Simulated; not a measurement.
# KAuF4: a F atom hops into a vacancy

One F atom is taken out of one cell of KAuF4. How high is the barrier for its neighbour F5, 3.22 Å away, to move into the hole? The program relaxes both ends, then the band.

All numbers below are computed with an electronic-structure code (DFT PBE, plane waves, PAW, scalar-relativistic, no spin polarisation).

## Step 1: Starting point

The cell holds 11 atoms (Au2F7K2): a = 5.943 Å, b = 5.943 Å, c = 7.038 Å, α = 65.02°, β = 65.02°, γ = 90.00°.

The empty site lies at (3.99, 1.00, -4.29) Å, and F5 starts at (4.93, 1.98, -1.36) Å. All atoms were shaken by about 0.02 Å to break the symmetry.

Coordinates:

```cif
data_structure
_symmetry_space_group_name_H-M 'P 1'
_symmetry_Int_Tables_number 1
_cell_length_a 5.9434
_cell_length_b 5.9434
_cell_length_c 7.0383
_cell_angle_alpha 65.025
_cell_angle_beta 65.025
_cell_angle_gamma 90.000
_cell_volume 199.43
loop_
_atom_site_label
_atom_site_type_symbol
_atom_site_fract_x
_atom_site_fract_y
_atom_site_fract_z
_atom_site_occupancy
F1 F 0.28801 0.45572 0.76357 1
F2 F 0.44693 0.95218 0.76287 1
F3 F 0.94519 0.78286 0.76303 1
F4 F 0.71437 0.55600 0.23947 1
F5 F 0.21237 0.70850 0.24116 1
F6 F 0.04444 0.21361 0.23803 1
F7 F 0.55176 0.05564 0.23271 1
K1 K 0.24940 0.25128 0.50162 1
K2 K 0.74897 0.74963 0.50455 1
Au1 Au 0.50071 0.99760 0.99950 1
Au2 Au 0.00562 0.49731 0.99551 1
```

## Step 2: The band

crystal.atoms is the first end and neb.final_atoms the second, which differs in F5 alone.

input.yaml

```yaml
crystal:
  lattice:
    - [0.0, 5.943441, 2.6e-07]
    - [5.943441, 0.0, 2.6e-07]
    - [2.97172075, 2.97172075, -5.64577274]
  atoms:
    - { symbol: F, position: [0.28801029, 0.4557248, 0.76356984] }
    - { symbol: F, position: [0.44692536, 0.95218159, 0.76287018] }
    - { symbol: F, position: [0.94519048, 0.78286461, 0.76302955] }
    - { symbol: F, position: [0.71436633, 0.55600403, 0.23947353] }
    - { symbol: F, position: [0.21236563, 0.70850107, 0.24115506] }
    - { symbol: F, position: [0.04443742, 0.21360984, 0.23802939] }
    - { symbol: F, position: [0.5517596, 0.05563716, 0.23270993] }
    - { symbol: K, position: [0.24940128, 0.25127899, 0.50161937] }
    - { symbol: K, position: [0.74897244, 0.74963024, 0.50455003] }
    - { symbol: Au, position: [0.50070909, -0.00239949, -0.00049623] }
    - { symbol: Au, position: [0.0056158, 0.49731043, -0.00448998] }
kpoints:
  mp_grid: { grid: [3, 3, 3] }
magnetization:
  spin_polarized: false
scf:
  occupations: { method: gaussian, width: 0.1 }
hamiltonian:
  pseudopotentials: { kind: paw }
  xc: pbe
basis:
  ecutwfc: 420
neb:
  images: 5
  relax_end_points: true
  climbing: true
  f_tol: 0.1
  max_iterations: 40
  order_check: false
  final_atoms:
    - { symbol: F, position: [0.28801029, 0.4557248, 0.76356984] }
    - { symbol: F, position: [0.44692536, 0.95218159, 0.76287018] }
    - { symbol: F, position: [0.94519048, 0.78286461, 0.76302955] }
    - { symbol: F, position: [0.71436633, 0.55600403, 0.23947353] }
    - { symbol: F, position: [-0.21102022, 0.29160024, 0.75901166] }
    - { symbol: F, position: [0.04443742, 0.21360984, 0.23802939] }
    - { symbol: F, position: [0.5517596, 0.05563716, 0.23270993] }
    - { symbol: K, position: [0.24940128, 0.25127899, 0.50161937] }
    - { symbol: K, position: [0.74897244, 0.74963024, 0.50455003] }
    - { symbol: Au, position: [0.50070909, -0.00239949, -0.00049623] }
    - { symbol: Au, position: [0.0056158, 0.49731043, -0.00448998] }
```

The run is started by

```
dft run input.yaml --threads 4 --pin off --max-ram 8192MiB --backend cpu --events-out ev --progress --plain --runs-dir out
```

The log of the run, cut to the lines that bear on the results:

```text
Warning: neb: disabling space-group detection — the band's intermediate images generally break the endpoint symmetry, so no spatial operation reduces the k-mesh or symmetrises the density, except that a semilocal band can use its path's symmetry ahead of convergence; time reversal is [...]
Warning: RAYON_NUM_THREADS=4 ignored (pool sized by the plan → 4); use --threads N
[...]
Pseudopotentials: kind: paw
Pseudopotential: F, paw, valence charge 7, recommended cutoff 420 eV (normal), F.paw
Pseudopotential: K, paw, valence charge 9, recommended cutoff 420 eV (normal), K.paw
Pseudopotential: Au, paw, valence charge 19, recommended cutoff 420 eV (normal), Au.paw
Functional definition: PBE
[...]
parallel-image band execution: 4 concurrent image workers
NEB image 0
Crystal: 11 atoms, lattice volume = 199.434 Å³
Basis set: ecut = 420 eV, 3903 PW (Γ), exchange–correlation on 80×80×96 points (8 copies of the dense FFT grid, shifted against one another)
Bands: 64, of which v1, the nominal top of the filled ones, is band 53 counted from 1 (52 counted from 0)
Symmetry: 1 space group operations
k-points: 14 of 27 (time reversal used)
[...]
SCF iter   1: F=—  HF=-35031.374492 eV  |F-HF|=—  |Δ(HF+E_count)|=         —  Δρ=7.41e-3  dr2=1.40e-1  ethr=1.77e-3  ⟨swp⟩=6.3  Hψ=3436  notcnv=0  defer=56
[...]
SCF iter  20: F=-35031.331104 eV  HF=-35031.331104 eV  |F-HF|=4.33e-8  |Δ(HF+E_count)|=   2.08e-8  Δρ=6.72e-6  dr2=9.76e-8  ethr=9.52e-11  ⟨swp⟩=3.5  Hψ=2377  notcnv=0
[...]
NSCF: frozen V_eff on 14 k-points
NEB image 6
[...]
  climbing image's point = of an order that was not read
  energies are F+E_penalty+E_count in eV, relative to image 0
  image     s (Å)  Δ vs image 0  max|band force component| (eV/Å)
      0    0.0000      0.000000                                 —
      1    0.5244      0.126193                          4.117e-2
      2    1.0486      0.698178                          5.388e-2
  *   3    1.5726      0.933707                          5.260e-2
      4    2.0957      0.698944                          5.431e-2
      5    2.6191      0.127397                          4.082e-2
      6    3.1426     -0.000044                                 —
  climbing-image geometry (image 3):
  cell:  # Å, volume = 199.4341 Å³
    - [0.0, 5.943441, 2.6e-7]
    - [5.943441, 0.0, 2.6e-7]
    - [2.97172075, 2.97172075, -5.64577274]
  atoms:
    - { symbol: F, position: [0.28437755623724004, 0.4435067273500405, 0.7688477905213934] }
    - { symbol: F, position: [0.40016970445741573, 0.9015592537485788, 0.8103926707075083] }
    - { symbol: F, position: [0.9422469683285091, 0.785822864178787, 0.768685547033817] }
    - { symbol: F, position: [0.714947128264662, 0.5587708239581657, 0.23127250183119205] }
    - { symbol: F, position: [-0.0003896182238602164, 0.5010314833571758, 0.5000802531725853] }
    - { symbol: F, position: [0.05711249034252508, 0.2164251786773083, 0.2314321830512868] }
    - { symbol: F, position: [0.5989792848251514, 0.10043368886668905, 0.1898643701371342] }
    - { symbol: K, position: [0.2810333919379652, 0.21978760624524823, 0.5000994402945003] }
    - { symbol: K, position: [0.7183253881775769, 0.7824179242735942, 0.5001003373634584] }
    - { symbol: Au, position: [0.4995712641508422, 0.0009867886942263701, 0.00010984140609518407] }
    - { symbol: Au, position: [-0.0003127634980278251, 0.5011505156501862, 6.403448102798287e-5] }
```

It took 4.3 min on 4 threads of Arm Neoverse V1, shared host; peak memory 1.3 GiB.

## Step 3: The band, image by image

The 5 inner images lie between the fixed ends 0 and 6. Energy is taken from image 0, and the path length is the program's own coordinate along the band.

```tsv
image	path (Å)	energy (eV)	F5 x y z (Å)	band force (eV/Å)
0	0.000	0.0000	4.91 1.93 -1.58	-
1	0.524	0.1262	4.87 1.89 -1.95	0.041
2	1.049	0.6982	4.67 1.69 -2.39	0.054
3*	1.573	0.9337	4.46 1.48 -2.82	0.053
4	2.096	0.6989	4.26 1.28 -3.26	0.054
5	2.619	0.1274	4.06 1.07 -3.70	0.041
6	3.143	0.0000	4.01 1.03 -4.07	-
```

The star marks the climbing image.

image, energy (eV) and a bar:
```
        0      0.000 
        1      0.126 ####
        2      0.698 ######################
        3      0.934 ##############################
        4      0.699 ######################
        5      0.127 ####
        6      0.000
```

How the highest energy settled:

```tsv
iteration	highest image above image 0 (eV)	largest band force (eV/Å)
1	1.2384	0.992
2	0.9637	0.222
3	0.9384	0.157
4	0.9337	0.054
```

Positions of all images (Å):

```xyz
11
Lattice="0.000 5.943 0.000 5.943 0.000 0.000 2.972 2.972 -5.646" Properties=species:S:1:pos:R:3 pbc="T T T" image=0 dE=0.0000
F     4.936    3.939   -4.300
F     7.863    4.883   -4.292
F     6.918    7.903   -4.301
F     3.982    4.991   -1.376
F     4.913    1.934   -1.577
F     2.024    1.005   -1.375
F     1.102    4.067   -1.167
K     2.920    3.022   -2.782
K     6.002    5.884   -2.783
Au   -0.018    2.943    0.018
Au    2.992    0.014   -0.013
11
Lattice="0.000 5.943 0.000 5.943 0.000 0.000 2.972 2.972 -5.646" Properties=species:S:1:pos:R:3 pbc="T T T" image=1 dE=0.1262
F     4.926    3.970   -4.275
F     7.760    4.781   -4.516
F     6.948    7.891   -4.274
F     4.003    4.972   -1.295
F     4.873    1.894   -1.947
F     2.009    1.023   -1.296
F     1.123    4.088   -1.136
K     2.855    3.106   -2.788
K     6.085    5.820   -2.788
Au   -0.097    2.867   -0.164
Au    2.991    0.012    0.042
11
Lattice="0.000 5.943 0.000 5.943 0.000 0.000 2.972 2.972 -5.646" Properties=species:S:1:pos:R:3 pbc="T T T" image=2 dE=0.6982
F     4.925    3.982   -4.311
F     7.761    4.781   -4.564
F     6.961    7.889   -4.310
F     4.009    4.946   -1.286
F     4.671    1.692   -2.388
F     1.983    1.028   -1.287
F     1.146    4.110   -1.084
K     2.811    3.142   -2.807
K     6.121    5.775   -2.807
Au   -0.056    2.908   -0.107
Au    2.988    0.008    0.025
11
Lattice="0.000 5.943 0.000 5.943 0.000 0.000 2.972 2.972 -5.646" Properties=species:S:1:pos:R:3 pbc="T T T" image=3 dE=0.9337
F     4.921    3.975   -4.341
F     7.767    4.787   -4.575
F     6.955    7.885   -4.340
F     4.008    4.937   -1.306
F     4.464    1.484   -2.823
F     1.974    1.027   -1.307
F     1.161    4.124   -1.072
K     2.792    3.156   -2.823
K     6.136    5.755   -2.823
Au    0.006    2.969   -0.001
Au    2.979   -0.002    0.000
11
Lattice="0.000 5.943 0.000 5.943 0.000 0.000 2.972 2.972 -5.646" Properties=species:S:1:pos:R:3 pbc="T T T" image=4 dE=0.6989
F     4.920    3.966   -4.361
F     7.782    4.801   -4.564
F     6.946    7.883   -4.360
F     4.004    4.930   -1.336
F     4.257    1.276   -3.258
F     1.968    1.022   -1.337
F     1.167    4.130   -1.083
K     2.808    3.137   -2.840
K     6.118    5.770   -2.840
Au    0.068    3.031    0.105
Au    2.969   -0.012   -0.026
11
Lattice="0.000 5.943 0.000 5.943 0.000 0.000 2.972 2.972 -5.646" Properties=species:S:1:pos:R:3 pbc="T T T" image=5 dE=0.1274
F     4.926    3.939   -4.352
F     7.804    4.823   -4.512
F     6.920    7.888   -4.351
F     4.003    4.942   -1.371
F     4.055    1.074   -3.698
F     1.980    1.020   -1.373
F     1.168    4.130   -1.131
K     2.844    3.092   -2.859
K     6.074    5.806   -2.859
Au    0.110    3.073    0.163
Au    2.966   -0.015   -0.043
11
Lattice="0.000 5.943 0.000 5.943 0.000 0.000 2.972 2.972 -5.646" Properties=species:S:1:pos:R:3 pbc="T T T" image=6 dE=0.0000
F     4.944    3.922   -4.273
F     7.826    4.845   -4.480
F     6.900    7.908   -4.269
F     3.992    4.971   -1.345
F     4.014    1.032   -4.069
F     2.014    1.009   -1.348
F     1.069    4.029   -1.353
K     2.927    3.028   -2.865
K     6.010    5.888   -2.864
Au    0.035    2.994   -0.019
Au    2.964   -0.018    0.012
```

## Step 4: Summary of results

| quantity | value |
| --- | --- |
| relaxation of the ends | 0.367 eV lower, moves up to 0.22 Å; 0.332 eV lower, moves up to 0.22 Å |
| barrier forwards | 0.93 eV |
| barrier backwards | 0.93 eV |
| second end relative to first | 0.000 eV |
| highest image | 3 of 0 to 6, climbing |
| band iterations | 4 |

**Reading.** The barrier from the first end is 0.93 eV, 36 times kT at 300 K, which at an assumed attempt frequency of 10^13 s⁻¹ means a rate near 10^-3 s⁻¹. The ends differ by 1 meV at most, as they were set up to be equivalent. The input switches the test of curvatures off, so the top was not shown to be a first-order saddle. This hop goes past the nearest neighbours of the empty site; the usual, shorter hop can have a lower barrier. In 11 atoms the vacancy feels its images, and neither cell size nor mesh was tested. The vacancy is neutral; in an ionic crystal a charged one is often the stable form, and its barrier can differ. The cell holds an odd number of electrons and is run without spin, so the carrier that the neutral vacancy leaves (a hole for a missing cation, an electron for a missing anion) is spread over both spins.
